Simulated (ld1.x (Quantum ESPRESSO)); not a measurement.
# A PAW potential for ytterbium, from input to tests

Aim: build the potential from the settings below, then test how well it stands in for the atom: other configurations, scattering, ghost states and the plane-wave cutoff that it needs.

Program: ld1.x (Quantum ESPRESSO) 7.5. Reference atom: LDA (PW92), scalar-relativistic, spherical and spin-unpolarised. All values are calculated.

### Step 1. Starting point

Typed settings, in words:

| Item | Value |
| --- | --- |
| element | ytterbium (Yb, Z = 70) |
| type | PAW |
| frozen core | [Kr] 4d10 |
| valence charge | 24 |
| reference configuration | 4f14 5s2 5p6 5d0 6s2 6p0 |
| partial waves | 5s (bound): rcut 1.70, rcutus 1.95 bohr; 6s (bound): rcut 1.70, rcutus 1.95 bohr; 5p (bound): rcut 2.20, rcutus 2.50 bohr; 6p (bound, empty): rcut 2.20, rcutus 2.50 bohr; 5d (bound, empty): rcut 2.75, rcutus 2.90 bohr; 5d channel at 1.45 Ry: rcut 2.75, rcutus 2.90 bohr; 4f (bound): rcut 0.85, rcutus 0.95 bohr; 4f channel at 0.45 Ry: rcut 0.85, rcutus 0.95 bohr |
| local potential | all-electron potential smoothed inside 1.00 bohr (lloc = -2) |
| core correction | not asked for |
| augmentation charge | GAUSS, radius 0.90 bohr |

An earlier all-electron run gives the scale for the radii.

All-electron outer shells of the reference configuration (LDA (PW92), scalar-relativistic, ld1.x):

```csv
shell,level (eV),outermost node (bohr),outermost maximum (bohr)
4p,-337.61,0.26,0.48
4d,-177.78,0.24,0.49
5s,-55.10,0.58,1.07
5p,-27.59,0.62,1.24
6s,-4.08,1.46,3.20
4f,-3.24,–,0.49
6p,-1.16,1.81,4.66
5d,-0.83,0.70,2.12
```

### Step 2. Generating the potential

Input file Yb.in:

```
 &input
   title='Yb', zed=70., rel=1, dft='PW', iswitch=3,
   config='[Xe] 4f14 5d0 6s2 6p0',
   nld=4, rlderiv=3.15, eminld=-6.0, emaxld=5.0, deld=0.02
 /
 &inputp
   pseudotype=3, lpaw=.true., tm=.true., lloc=-2, rcloc=1.00,
   nlcc=.false.,
   which_augfun='GAUSS', rmatch_augfun=0.90,
   file_pseudopw='Yb.UPF', file_wfcaegen='ae.wfc', file_wfcncgen='nc.wfc', file_beta='beta', file_chi='chi', file_wfcusgen='us.wfc'
 /
8
5S  1  0   2.00   0.00  1.70  1.95  0.0
6S  2  0   2.00   0.00  1.70  1.95  0.0
5P  2  1   6.00   0.00  2.20  2.50  0.0
6P  3  1   0.00   0.00  2.20  2.50  0.0
5D  3  2   0.00   0.00  2.75  2.90  0.0
5D  3  2   0.00   1.45  2.75  2.90  0.0
4F  4  3  14.00   0.00  0.85  0.95  0.0
4F  4  3   0.00   0.45  0.85  0.95  0.0
 &test
   configts(1)='4f14 5s2 5p6 5d0 6s2 6p0'
 /
```

Command:

```console
$ ld1.x < Yb.in > Yb.out
```

The output, Yb.out (without the banner and most projector matrices):

```text
     Program LD1 v.7.5
     --------------------------- All-electron run ----------------------------

     Yb
     scalar relativistic calculation

     atomic number is 70.00
     dft =PW   lsd =0 sic =0 latt =0  beta=0.20 tr2=1.0E-14
     Exchange-correlation= PW
                           (   1   4   0   0   0   0   0)
     mesh =1269 r(mesh) =  99.63413 a.u. xmin = -7.00 dx = 0.01250
     1 Ry =  13.60569312 eV, c = 137.03599908

     n l     nl                  e(Ry)          e(Ha)          e(eV)
     1 0     1S 1( 2.00)     -4497.5236     -2248.7618    -61191.9253
     2 0     2S 1( 2.00)      -762.0749      -381.0374    -10368.5572
     2 1     2P 1( 6.00)      -671.8919      -335.9460     -9141.5555
     3 0     3S 1( 2.00)      -171.7298       -85.8649     -2336.5028
     3 1     3P 1( 6.00)      -144.5492       -72.2746     -1966.6917
     4 0     4S 1( 2.00)       -33.7396       -16.8698      -459.0508
     4 1     4P 1( 6.00)       -24.8136       -12.4068      -337.6056
     3 2     3D 1(10.00)      -111.4019       -55.7009     -1515.6996
     5 0     5S 1( 2.00)        -4.0499        -2.0250       -55.1017
     5 1     5P 1( 6.00)        -2.0275        -1.0137       -27.5850
     4 2     4D 1(10.00)       -13.0666        -6.5333      -177.7806
     4 3     4F 1(14.00)        -0.2383        -0.1192        -3.2424
     5 2     5D 1( 0.00)        -0.0607        -0.0304        -0.8263
     6 0     6S 1( 2.00)        -0.2998        -0.1499        -4.0786
     6 1     6P 1( 0.00)        -0.0849        -0.0424        -1.1551

     final scf error:  6.4E-15 reached in  34 iterations

     Etot =  -28102.347740 Ry,  -14051.173870 Ha, -382351.919382 eV

     Ekin =   30621.671513 Ry,   15310.835757 Ha,  416629.065524 eV
     Encl =  -69197.461591 Ry,  -34598.730795 Ha, -941479.427292 eV
     Eh   =   11041.732869 Ry,    5520.866435 Ha,  150230.428963 eV
     Exc  =    -568.290531 Ry,    -284.145266 Ha,   -7731.986576 eV

     normalization and overlap integrals

     s(1S/1S) =  1.000000  <r> =   0.0197  <r2> =    0.0005  r(max) =   0.0125
     s(2S/2S) =  1.000000  <r> =   0.0834  <r2> =    0.0082  r(max) =   0.0708
     s(2P/2P) =  1.000000  <r> =   0.0742  <r2> =    0.0067  r(max) =   0.0572
     s(3S/3S) =  1.000000  <r> =   0.2169  <r2> =    0.0538  r(max) =   0.1997
     s(3P/3P) =  1.000000  <r> =   0.2164  <r2> =    0.0543  r(max) =   0.1972
     s(4S/4S) =  1.000000  <r> =   0.4881  <r2> =    0.2691  r(max) =   0.4557
     s(4P/4P) =  1.000000  <r> =   0.5185  <r2> =    0.3061  r(max) =   0.4790
     s(3D/3D) =  1.000000  <r> =   0.1962  <r2> =    0.0451  r(max) =   0.1595
     s(5S/5S) =  1.000000  <r> =   1.2076  <r2> =    1.6459  r(max) =   1.0661
     s(5P/5P) =  1.000000  <r> =   1.4523  <r2> =    2.4136  r(max) =   1.2386
     s(4D/4D) =  1.000000  <r> =   0.5603  <r2> =    0.3648  r(max) =   0.4912
     s(4F/4F) =  1.000001  <r> =   0.7910  <r2> =    0.8855  r(max) =   0.4851
     s(5D/5D) =  1.000000  <r> =   3.7019  <r2> =   18.1484  r(max) =   2.1202
     s(6S/6S) =  1.000000  <r> =   3.8712  <r2> =   17.1430  r(max) =   3.2027
     s(6P/6P) =  1.000000  <r> =   5.7226  <r2> =   37.9885  r(max) =   4.6600

     ------------------------ End of All-electron run ------------------------

     --------------------- Generating PAW atomic setup --------------------

      Generating local potential from pseudized AE potential:
      Matching radius rcloc =   1.0000
      Enforcing V''(0)=0 (lloc=-2)

      Local pseudo, rcloc= 1.002 Estimated cut-off energy=    31.62 Ry

      Computing core charge for PAW:

       r > 0.60 : true rho core
       r < 0.60 : rho core = a sin(br)/r    a=  92.08  b=   4.15

      Integrated core pseudo-charge :  19.94
      Wfc-us  5S rcutus= 1.967  Estimated cut-off energy=    14.23 Ry
      Wfc-us  6S rcutus= 1.967  Estimated cut-off energy=    28.71 Ry
      Wfc-us  5P rcutus= 2.526  Estimated cut-off energy=    13.52 Ry
      Wfc-us  6P rcutus= 2.526  Estimated cut-off energy=    25.34 Ry
      Wfc-us  5D rcutus= 2.934  Estimated cut-off energy=    13.06 Ry
      Wfc-us  5D rcutus= 2.934  Estimated cut-off energy=    24.36 Ry
      Wfc-us  4F rcutus= 0.953  Estimated cut-off energy=   173.45 Ry
      Wfc-us  4F rcutus= 0.953  Estimated cut-off energy=   178.35 Ry

     Required augmentation: GAUSS   radius:    0.900000
     Message from routine us2paw:
     GAUSS augmentation functions are ususally harder than BESSEL; use BESSEL instead unless you have discontinuity in local potential

     Estimated PAW energy = -994.300819 Ryd

     The PAW screened D coefficients
    13.39970     6.57579     0.00000     0.00000     0.00000     0.00000
     0.00000     0.00000
     6.57579     3.02483     0.00000     0.00000     0.00000     0.00000
     0.00000     0.00000
     0.00000     0.00000     0.35588     1.36170     0.00000     0.00000
     0.00000     0.00000
     0.00000     0.00000     1.36170     0.96737     0.00000     0.00000
     0.00000     0.00000
     0.00000     0.00000     0.00000     0.00000     0.02264     0.29444
     0.00000     0.00000
     0.00000     0.00000     0.00000     0.00000     0.29444     0.27109
     0.00000     0.00000
     0.00000     0.00000     0.00000     0.00000     0.00000     0.00000
    -5.94691    -3.40676
     0.00000     0.00000     0.00000     0.00000     0.00000     0.00000
    -3.40676    -1.94700

     The PAW descreened D coefficients (US)
    -2.69346    -3.56063     0.00000     0.00000     0.00000     0.00000
     0.00000     0.00000
    -3.56063    -2.11333     0.00000     0.00000     0.00000     0.00000
     0.00000     0.00000
     0.00000     0.00000    15.23654    -4.70553     0.00000     0.00000
     0.00000     0.00000
     0.00000     0.00000    -4.70553    -4.91329     0.00000     0.00000
     0.00000     0.00000
     0.00000     0.00000     0.00000     0.00000     4.16022    -1.72587
     0.00000     0.00000
     0.00000     0.00000     0.00000     0.00000    -1.72587   -12.21053
     0.00000     0.00000
     0.00000     0.00000     0.00000     0.00000     0.00000     0.00000
     6.54968     4.08231
     0.00000     0.00000     0.00000     0.00000     0.00000     0.00000
     4.08231     2.55137

     ------------------- End of pseudopotential generation -------------------

     [... the all-electron block is printed once more ...]


     Computing logarithmic derivative in   3.14330
     Computing logarithmic derivative in   3.14330
     Computing the partial wave expansion
     R is outside the sphere for l=    0 j= 0.00
     R is outside the sphere for l=    0 j= 0.00
     R is outside the sphere for l=    1 j= 0.00
     R is outside the sphere for l=    1 j= 0.00
     R is outside the sphere for l=    2 j= 0.00
     R is outside the sphere for l=    2 j= 0.00
     R is outside the sphere for l=    3 j= 0.00
     R is outside the sphere for l=    3 j= 0.00

     ---------------------- Testing the pseudopotential ----------------------

     Yb
     scalar relativistic calculation

     atomic number is 70.00   valence charge is 24.00
     dft = SLA  PW   NOGX NOGC   lsd =0 sic =0 latt =0  beta=0.20 tr2=1.0E-14
     mesh =1269 r(mesh) =  99.63413 xmin = -7.00 dx = 0.01250

     n l     nl             e AE (Ry)        e PS (Ry)    De AE-PS (Ry)
     4 3     4F   1(14.00)       -0.23831       -0.23851        0.00020
     1 0     5S   1( 2.00)       -4.04990       -4.05028        0.00038
     2 1     5P   1( 6.00)       -2.02746       -2.02770        0.00024
     3 2     5D   1( 0.00)       -0.06073       -0.06087        0.00013
     2 0     6S   1( 2.00)       -0.29977       -0.29987        0.00010
     3 1     6P   1( 0.00)       -0.08490       -0.08497        0.00008

     eps = 2.5E-16  iter = 26

     Etot =  -28102.347740 Ry,  -14051.173870 Ha, -382351.919382 eV
     Etotps =  -994.300532 Ry,    -497.150266 Ha,  -13528.147908 eV

     Ekin =     894.538145 Ry,     447.269072 Ha,   12170.811486 eV
     Encl =   -1800.569826 Ry,    -900.284913 Ha,  -24498.000503 eV
     Ehrt =     480.021390 Ry,     240.010695 Ha,    6531.023723 eV
     Ecxc =    -568.290240 Ry,    -284.145120 Ha,   -7731.982614 eV

     ---------------------- End of pseudopotential test ----------------------
```

Run time: 1.9 s. Hardware: 1 thread of Neoverse-V1, shared host. This counts the later configuration tests of the new file too.

All-electron and pseudo partial waves u(r) = r·R(r), from the program's wave files:

```
r (bohr)    5d AE   5d PS   4f AE   4f PS
   0.145   0.1142  0.0007  0.2894  0.0112
   0.290  -0.0968  0.0052  0.8867  0.1405
   0.435  -0.1867  0.0168  1.1360  0.4693
   0.580  -0.1115  0.0380  1.1116  0.8204
   0.725   0.0208  0.0697  0.9862  0.9412
   0.870   0.1508  0.1117  0.8425  0.8429
   1.015   0.2587  0.1622  0.7098  0.7098
   1.160   0.3414  0.2185  0.5961  0.5961
   1.305   0.4020  0.2769  0.5015  0.5015
   1.450   0.4447  0.3336  0.4237  0.4237
   1.595   0.4737  0.3851  0.3598  0.3598
   1.740   0.4922  0.4286  0.3073  0.3073
   1.885   0.5029  0.4621  0.2639  0.2639
   2.030   0.5077  0.4851  0.2278  0.2278
   2.175   0.5084  0.4982  0.1977  0.1977
   2.320   0.5059  0.5027  0.1724  0.1724
   2.465   0.5011  0.5009  0.1511  0.1511
   2.610   0.4947  0.4951  0.1329  0.1329
   2.755   0.4871  0.4872  0.1175  0.1175
   2.900   0.4786  0.4786  0.1042  0.1042
   3.045   0.4696  0.4696  0.0927  0.0927
   3.190   0.4600  0.4600  0.0828  0.0828
   3.335   0.4502  0.4502  0.0741  0.0741
   3.480   0.4401  0.4401  0.0666  0.0666
   3.625   0.4298  0.4298  0.0599  0.0599
   3.770   0.4193  0.4193  0.0540  0.0540
```

### Step 3. Transferability test

Input file Yb.test.in:

```
 &input
   title='Yb', zed=70., rel=1, dft='PW', iswitch=2,
   config='[Xe] 4f14 5d0 6s2 6p0'
 /
 &test
   file_pseudo='Yb.UPF', nconf=10,
   configts(1)='4f14 5s2 5p6 5d0 6s2 6p0',
   configts(2)='4f14 5s2 5p6 5d0 6s1 6p0',
   configts(3)='4f14 5s2 5p6 5d0 6s0 6p0',
   configts(4)='4f13 5s2 5p6 5d0 6s0 6p0',
   configts(5)='4f13 5s2 5p6 5d1 6s1 6p0',
   configts(6)='4f14 5s2 5p6 5d0 6s1 6p1',
   configts(7)='4f14 5s2 5p6 5d0.5 6s1.5 6p0',
   configts(8)='4f14 5s2 5p5 5d0 6s2 6p0',
   configts(9)='4f14 5s2 5p6 5d0 6s1 6p0', lsdts(9)=1,
   configts(10)='4f13 5s2 5p6 5d0 6s0 6p0', lsdts(10)=1
 /
```

Command:

```console
$ ld1.x < Yb.test.in > Yb.test.out
```

Yb.test.out, the pseudopotential blocks:

```text
     ---------------------- Testing the pseudopotential ----------------------

     Yb
     scalar relativistic calculation

     atomic number is 70.00   valence charge is 24.00
     dft =SLA  PW   NOGX NOGC   lsd =0 sic =0 latt =0  beta=0.20 tr2=1.0E-14
     mesh =1269 r(mesh) =  99.63413 xmin = -7.00 dx = 0.01250

     n l     nl             e AE (Ry)        e PS (Ry)    De AE-PS (Ry)
     4 3     4F   1(14.00)       -0.23831       -0.23851        0.00020
     1 0     5S   1( 2.00)       -4.04990       -4.05028        0.00038
     2 1     5P   1( 6.00)       -2.02746       -2.02770        0.00024
     3 2     5D   1( 0.00)       -0.06073       -0.06087        0.00013
     2 0     6S   1( 2.00)       -0.29977       -0.29987        0.00010
     3 1     6P   1( 0.00)       -0.08490       -0.08497        0.00008

     eps = 3.2E-15  iter = 25

     Etot =  -28102.347740 Ry,  -14051.173870 Ha, -382351.919381 eV
     Etotps =  -994.300533 Ry,    -497.150266 Ha,  -13528.147918 eV

     Ekin =     894.538144 Ry,     447.269072 Ha,   12170.811469 eV
     Encl =   -1800.569826 Ry,    -900.284913 Ha,  -24498.000499 eV
     Ehrt =     480.021390 Ry,     240.010695 Ha,    6531.023726 eV
     Ecxc =    -568.290240 Ry,    -284.145120 Ha,   -7731.982614 eV

     ---------------------- End of pseudopotential test ----------------------
```

9 tests gave no usable energy difference (4f14 5s2 5p6 5d0 6s1 6p0; 4f14 5s2 5p6 5d0 6s0 6p0; 4f13 5s2 5p6 5d0 6s0 6p0; 4f13 5s2 5p6 5d1 6s1 6p0; others); the test run stopped with "negative rho".

### Step 4. Scattering by logarithmic derivatives

Taken from the files of the generation run. The phase is arctan(r·u′/u) with u = r·R, unwrapped, with energies in Ry. A pole is an energy at which the radial function vanishes at the test radius. The pseudo phase is shifted by a multiple of π to meet the all-electron one at the reference energy. Levels narrower than the energy grid can be missing from the poles. Left out: p, d, where the overlap operator is not positive , so their phases aren't trusted. The last column is the largest difference on the grid between −1 and +1 Ry.

| channel | radius (bohr) | reference (Ry) | poles AE | poles PS | window around the reference with phases within 0.05 rad (Ry) | largest difference near zero (rad) |
| --- | --- | --- | --- | --- | --- | --- |
| s | 3.14 | -0.30 | -4.04, 1.48 | -4.04, -1.67, 1.49 | -1.7 to 4.1 | 0.001 |
| f | 3.14 | -0.24 | -0.22, 3.12 | -0.22, 3.12 | the whole range | 0.001 |

Phases (rad) along the scan:

```
E (Ry)    f AE    f PS    s AE    s PS
 -6.00   1.447   1.447   1.431   4.573
 -5.48   1.442   1.442   1.423   4.565
 -4.96   1.437   1.437   1.413   4.554
 -4.44   1.430   1.430   1.397   4.539
 -3.92   1.422   1.422  -1.722   1.419
 -3.40   1.413   1.413  -1.759   1.383
 -2.88   1.402   1.402  -1.783   1.359
 -2.36   1.389   1.389  -1.815   1.326
 -1.84   1.371   1.371  -1.864   1.277
 -1.32   1.347   1.347  -1.953  -1.953
 -0.80   1.310   1.310  -2.172  -2.172
 -0.28   1.073   1.071  -3.085  -3.085
  0.24  -1.934  -1.934  -4.279  -4.279
  0.76  -2.129  -2.129  -4.569  -4.568
  1.28  -2.822  -2.823  -4.682  -4.682
  1.80  -4.141  -4.141  -4.752  -4.752
  2.32  -4.523  -4.523  -4.812  -4.811
  2.84  -4.663  -4.663  -4.879  -4.878
  3.36  -4.749  -4.749  -4.984  -4.980
  3.88  -4.827  -4.828  -5.234  -5.214
  4.40  -4.939  -4.940  -6.284  -6.168
  4.92  -5.229  -5.236  -7.361  -7.321
```

### Step 5. Plane-wave convergence, by spherical Bessel functions

This step uses the generator's waves and projectors in a separate script. Basis: spherical Bessel functions vanishing at 20 bohr, q² up to the cutoff; potential fixed at the reference.

No cutoffs are read. The overlap operator is not positive in p, d (lowest eigenvalue -1.279), so the test is not defined there. 

### Step 6. Results

| quantity | value |
| --- | --- |
| cutoffs | not determined |
| bound ghosts | s at -22.82 eV |
| configuration tests | no usable energy difference |
| largest phase difference near zero energy, channels read | 0.001 rad |
| lowest eigenvalue of the overlap (Bessel basis) | -1.279 (d) |

What this shows: A bound ghost (s) makes it unfit for use: electrons can fall into a state that the atom doesn't have. The overlap operator is not positive definite in p, d, so a plane-wave run would break down once the basis is large enough. The test run broke off, so later configurations gave nothing; no test gave an energy difference. No cutoffs are read. The pseudo curves have a pole with no partner nearby in the atom's: s at -1.67 Ry. All of this concerns the isolated atom, not yet a solid.
